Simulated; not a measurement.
# A bilayer of two AlP sheets of the honeycomb type: a line through a two-coordinate scan

Program: an electronic-structure code. Level of theory: DFT PBE+D3(BJ), scalar-relativistic, plane waves, PAW. These are calculated values, not measurements.

## (1) Starting point

Symmetry: Cm, No. 8, monoclinic system. The conventional cell has a = 6.802 Å, b = 3.927 Å, c = 17.504 Å, α = 90.00°, β = 90.00°, γ = 90.00°. Around Al (site symmetry m) lie 3 P at 2.27 Å. Around P (site symmetry m) lie 3 Al at 2.27 Å.

Structure file:

```cif
data_structure
_symmetry_space_group_name_H-M 'P 1'
_symmetry_Int_Tables_number 1
_cell_length_a 3.9269
_cell_length_b 3.9269
_cell_length_c 17.5035
_cell_angle_alpha 90.000
_cell_angle_beta 90.000
_cell_angle_gamma 120.000
_cell_volume 233.75
loop_
_atom_site_label
_atom_site_type_symbol
_atom_site_fract_x
_atom_site_fract_y
_atom_site_fract_z
_atom_site_occupancy
Al1 Al 0.33333 0.66667 0.25709 1
P1 P 0.66667 0.33333 0.25719 1
Al2 Al 0.44444 0.55556 0.45715 1
P2 P 0.77778 0.22222 0.45725 1
```

This is the start of the line's first point, built on a substrate relaxed beforehand with the same method.

## (2) The scan

Atoms count from 1 in the order of the input.

The upper layer of a bilayer is slid along a line and lifted, both layers rigid.

- slide of the upper layer along the long diagonal of the hexagonal surface cell, from Al3 above Al1: 9 values from 0.00 to 6.05 Å, periodic
- distance between the facing planes of atoms: 6 values from 3.50 to 5.30 Å

Nothing else is relaxed. Energies count from the two layers apart. Points are written as (first, second).

## (3) Grid point (0.76 Å, 3.50 Å)

A dipole layer in the vacuum cancels the field that periodic copies would set up if the slab's two faces differ.

input.yaml

```yaml
crystal:
  lattice:
    - [3.9268568308, 0.0, 0.0]
    - [-1.9634284154, 3.4007577725, 0.0]
    - [0.0, 0.0, 17.5035491357]
  atoms:
    - { symbol: Al, position: [0.3333333333, 0.6666666667, 0.2570907172] }
    - { symbol: P, position: [0.6666666667, 0.3333333333, 0.2571921005] }
    - { symbol: Al, position: [0.4444444444, 0.5555555556, 0.4571515471] }
    - { symbol: P, position: [0.7777777778, 0.2222222222, 0.4572529305] }
basis:
  ecutwfc: 420
kpoints:
  mp_grid: { grid: [9, 9, 1] }
hamiltonian:
  xc: pbe
  dispersion: d3bj
scf:
  occupations: { method: gaussian, width: 0.05 }
output:
  forces: true
  eigenvalues: true
efield:
  axis: 3
  dipole_correction: true
  ramp_width: 0.04
```

Run with:

```bash
dft run input.yaml --threads 1 --pin off --max-ram 3072MiB --backend cpu --events-out ev --progress --plain --runs-dir out
```

Q: Estimate wall time and peak memory on 1 thread of Arm Neoverse V2, shared host.

About 7.2 s, with a peak of 0.38 GiB.
